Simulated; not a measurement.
# MgB2: relaxing the atoms in a fixed cell

Wanted: the geometry at rest of MgB2 (a borrowed structure type, volume estimated), relaxing the atoms in a fixed cell, and its electronic structure there.

Method: DFT, r2SCAN, no spin polarisation, plane waves, PAW.

### 1 The system as given

Cell: a = 3.218 Å, b = 3.318 Å, c = 3.547 Å, α = 88.67°, β = 89.98°, γ = 122.12°. Nearest neighbours (Å): Mg1: 12 B at 2.47 to 2.71; B2: 3 B at 1.83 to 1.92, 6 Mg at 2.47 to 2.71; B3: 3 B at 1.83 to 1.92, 6 Mg at 2.51 to 2.63.

As a file:

```xyz
3
Lattice="3.2166 -0.0893 0.0013 -1.6856 2.8574 0.0373 0.0014 0.0500 3.5470" Properties=species:S:1:pos:R:3 pbc="T T T"
Mg    3.1075    0.0015    3.5213
B    -0.0446    1.8960    1.7764
B     1.5569    0.9528    1.7891
```

The first density is read from a saved solution for the starting cell.

### 2 The relaxation

input.yaml

```yaml
crystal:
  lattice:
    - [3.21661328, -0.08925264, 0.00125095]
    - [-1.68560155, 2.85735891, 0.03728675]
    - [0.00142879, 0.04999241, 3.54698291]
  atoms:
    - { symbol: Mg, position: [0.972739, 0.013536, 0.992277] }
    - { symbol: B, position: [0.334581, 0.665362, 0.4937] }
    - { symbol: B, position: [0.664834, 0.34545, 0.500526] }
kpoints:
  mp_grid: { grid: [7, 6, 5], shift: [0.0, 0.0, 0.5] }
magnetization:
  spin_polarized: false
scf:
  occupations: { method: gaussian, width: 0.046 }
  lower_state_search: "off"
hamiltonian:
  pseudopotentials: { kind: paw }
  xc: r2scan
basis:
  ecutwfc: 500
  fft_grid_basis: typed
relax:
  max_steps: 40
output:
  forces: true
  stress: true
  eigenvalues: true
  bader: true
  populations: true
  elf: true
  write_potential: true
  volumetric_format: npy
  dos:
    e_range: [-12, 8]
    de: 0.05
    projected: { site_lists: { B: [B], Mg: [Mg] } }
checkpoint:
  read: saved_state
```

Command:

```bash
$ dft run input.yaml --threads 2 --pin off --max-ram 3584MiB --backend cpu --events-out ev --progress --plain --runs-dir out
```

Q: Predict the outcome of this session. Wanted: moves; energy gained; largest move; pressure left in the fixed cell; character; Bader charges.

As calculated:

```
                                                 quantity                 value
                                                    moves                     4
                                            energy gained         14.7 meV/atom
                                             largest move           0.08 Å (B2)
                     space group (0.01 Å), before / after              P1 / P-1
                          pressure left in the fixed cell             -15.1 GPa
                                                character                 metal
density of states, mean within 0.25 eV of the Fermi level  0.68 per eV per cell
                                            Bader charges   Mg +1.68, B -0.84 e
```

In the fixed cell the largest move of an atom is 0.08 Å; the energy fell by 14.7 meV per atom. The fixed cell still holds a mean pressure of -15.1 GPa, so it would shrink if let free. Within 0.01 Å the space group went from P1 to P-1. It is a metal; within 0.25 eV of the Fermi level the density of states averages 0.68 per eV per cell, mostly B p (89 %). Mg loses most charge (+1.68 e on average) and B gains most (-0.84 e).

Limits of this run: the k mesh is coarse for a cell without a gap; the SCF threshold is loose for a stress.

Time and hardware: the run behind this (3 atoms in its input) took 60 s of wall time on 2 threads of Arm Neoverse V1. The host was shared, so the time is rough. The program was a development build.
